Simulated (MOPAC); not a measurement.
**PM6-D3H4 run of InNH2BrF (SMILES [NH2][In]([F])[Br])**

Aim: the vertical ionisation energy of InNH2BrF at PM6-D3H4, from 2 runs. 

The calculation is run with MOPAC 23.2.5.

2 further runs of the same task are left out: 2 set aside as unsound or not needed.

## Step 1: The structure to begin with

The species is InNH2BrF (6 atoms), meant as a singlet with charge 0. SMILES: `[NH2][In]([F])[Br]`. Geometry: optimised at PM6-D3H4.

Bond lengths: N1–In2 2.107 Å, In2–F3 1.965 Å, In2–Br4 2.487 Å, N1–H5 1.016 Å, N1–H6 1.015 Å. Angles: N1–In2–F3 119.5°, N1–In2–Br4 122.9°, F3–In2–Br4 117.6°, In2–N1–H5 110.0°, In2–N1–H6 110.2°, H5–N1–H6 112.7°.

## Step 2: Vibrational wavenumbers at PM6-D3H4

File calc.mop:

```
PM6-D3H4 FORCE THERMO(298,398,100) AUX(PRECISION=9) THREADS=1
BrFH2InN frequencies

N     -0.063052 +1     1.313280 +1    -0.141083 +1
In     0.207446 +1    -0.771871 +1    -0.004804 +1
F      1.494888 +1    -1.499280 +1     1.289735 +1
Br    -0.978389 +1    -2.385489 +1    -1.479682 +1
H      0.132415 +1     1.748677 +1     0.755287 +1
H     -0.995393 +1     1.523709 +1    -0.482937 +1
```

Run with:

```sh
$ mopac calc.mop
```

calc.out:

```text
MOPAC v23.2.5
PM6-D3H4 CALCULATION RESULTS
[...]
           Empirical Formula: H2 N In F Br  =     6 atoms
      MOLECULAR POINT GROUP   :   C1
[...]
 DIPOLE           X         Y         Z       TOTAL
 POINT-CHG.    -2.423    -0.625     1.082     2.727
 HYBRID         0.368     0.085     0.736     0.827
 SUM           -2.055    -0.540     1.818     2.797
          GRADIENT NORM =   0.04761
[...]
          ZERO POINT ENERGY      16.060 KCAL/MOL
[...]
 FREQUENCY            86.44         N 1 -- In2         +23.5% (596.6%)      6.7%
[...]
 FREQUENCY           118.71         N 1 -- In2         +28.9% (241.5%)      0.1%
[...]
 FREQUENCY           960.15         N 1 -- H 6         +25.7% ( 82.5%)      5.5%
[...]
 FREQUENCY          1613.43         N 1 -- H 5         +28.4% ( 58.7%)      4.2%
[...]
 FREQUENCY          2776.38         N 1 -- H 5         +27.6% ( 73.6%)     97.4%
[...]
 FREQUENCY          2888.49         N 1 -- H 6         +26.2% ( 68.9%)     99.2%
[...]
   TEMP. (K)   PARTITION FUNCTION   H.O.F.    ENTHALPY  HEAT CAPACITY ENTROPY
                                   KCAL/MOL   CAL/MOLE    CAL/K/MOL  CAL/K/MOL
 298.00  VIB.     0.3895D+02                  2220.4894    12.1747    14.7292
         ROT.     0.3775D+06                   888.2803     2.9808    28.4993
         INT.     0.1471D+08                  3108.7697    15.1555    43.2285
         TRA.     0.3367D+28                  1480.4672     4.9680    42.1952
         TOT.                      -64.644    4589.2369    20.1235    85.4237
 298.00  VIB.     0.3895D+02                  2220.4894    12.1747    14.7292
         ROT.     0.3775D+06                   888.2803     2.9808    28.4993
[...]
           FORCE CONSTANT IN CARTESIAN COORDINATES (Millidynes/A)
    ATOM   CHEMICAL       X               Y               Z
   NUMBER   SYMBOL  FORCE CONSTANT  FORCE CONSTANT  FORCE CONSTANT
      1       N        5.148467        6.125427        2.371143
      2      In        6.066353        5.840644        0.458523
      3       F        1.277762        3.763942        0.049679
      4      Br        0.778011        1.797244        0.034761
      5       H        1.177049        3.465443        1.001962
      6       H        1.180729        3.555514        0.911595
[...]
 * JOB ENDED NORMALLY *
[...]
```

Wall time 0.08 s (1 thread of Intel Xeon 6975P-C (Granite Rapids), shared host).

## Step 3: The doublet cation: the energy at PM6-D3H4

File run.mop:

```
PM6-D3H4 CHARGE=1 UHF 1SCF DISP AUX(PRECISION=6) T=10M THREADS=1
job BrFH2InN

N     -0.063052 +1     1.313280 +1    -0.141083 +1
In     0.207446 +1    -0.771871 +1    -0.004804 +1
F      1.494888 +1    -1.499280 +1     1.289735 +1
Br    -0.978389 +1    -2.385489 +1    -1.479682 +1
H      0.132415 +1     1.748677 +1     0.755287 +1
H     -0.995393 +1     1.523709 +1    -0.482937 +1
```

Run with:

```sh
$ mopac run.mop
```

run.out, cut to the lines that bear on the results:

```text
MOPAC v23.2.5
PM6-D3H4 CALCULATION RESULTS
[...]
           Empirical Formula: H2 N In F Br  =     6 atoms
      MOLECULAR POINT GROUP   :   C1
[...]
     SCF FIELD WAS ACHIEVED
[...]
                              SUM =        161.49168 KCAL/MOL = FINAL HEAT OF FORMATION
          TOTAL ENERGY            =       -952.17624 EV
          ELECTRONIC ENERGY       =      -1941.10595 EV
          CORE-CORE REPULSION     =        988.92971 EV
          COSMO AREA              =        126.32 SQUARE ANGSTROMS
          COSMO VOLUME            =        111.45 CUBIC ANGSTROMS
          IONIZATION POTENTIAL    =         15.277049 EV
          ALPHA SOMO LUMO (EV)    =        -15.293 -7.158
          BETA  SOMO LUMO (EV)    =        -15.277 -9.099
          NO. OF ALPHA ELECTRONS  =         12
          NO. OF BETA  ELECTRONS  =         11
          MOLECULAR WEIGHT        =        229.7449         POINT GROUP:  C1
[...]
                             CARTESIAN COORDINATES
   1    N       -0.063052000     1.313280000    -0.141083000
   2   In        0.207446000    -0.771871000    -0.004804000
   3    F        1.494888000    -1.499280000     1.289735000
   4   Br       -0.978389000    -2.385489000    -1.479682000
   5    H        0.132415000     1.748677000     0.755287000
   6    H       -0.995393000     1.523709000    -0.482937000
           Empirical Formula: H2 N In F Br  =     6 atoms
      MOLECULAR POINT GROUP   :   C1
[...]
              NET ATOMIC CHARGES AND DIPOLE CONTRIBUTIONS
  ATOM NO.   TYPE          CHARGE      No. of ELECS.   s-Pop       p-Pop       d-Pop
    1          N          -0.060316        5.0603     1.53840     3.52191
    2         In           0.782866        2.2171     0.95653     1.26061
    3          F          -0.223829        7.2238     1.98051     5.24332
    4         Br          -0.041563        7.0416     1.98893     5.05080     0.00183
    5          H           0.270710        0.7293     0.72929
    6          H           0.272131        0.7279     0.72787
 DIPOLE           X         Y         Z       TOTAL
 POINT-CHG.    -1.163     9.050     1.289     9.216
 HYBRID        -0.114     0.942     0.155     0.962
 SUM           -1.277     9.993     1.444    10.177
[...]
                    (S**2)  =    0.765374
[...]
 * JOB ENDED NORMALLY *
[...]
```

It took 0.04 s on 1 thread of Intel Xeon 6975P-C (Granite Rapids), shared host.

## Step 4: Outcome

Level: PM6-D3H4.

```
                                          quantity           value
                run 2, PM6-D3H4: heat of formation  -64.6 kcal/mol
       run 2, PM6-D3H4: lowest harmonic wavenumber         86 cm⁻¹
      run 2, PM6-D3H4: highest harmonic wavenumber       2888 cm⁻¹
                run 2, PM6-D3H4: zero-point energy     67.2 kJ/mol
                      doublet cation: total energy    -34.99183 Eh
        doublet cation: HOMO energy (over α and β)       -15.28 eV
        doublet cation: LUMO energy (over α and β)        -9.10 eV
                 doublet cation: dispersion energy    -1.68 kJ/mol
                 doublet cation: heat of formation  161.5 kcal/mol
                              doublet cation: ⟨S²⟩           0.765
vertical ionisation energy (to the doublet cation)        9.806 eV
```

The vertical ionisation energy comes to 9.81 eV (946 kJ/mol). All 12 modes (run 2, PM6-D3H4) are real, so the shape is a minimum at this level.
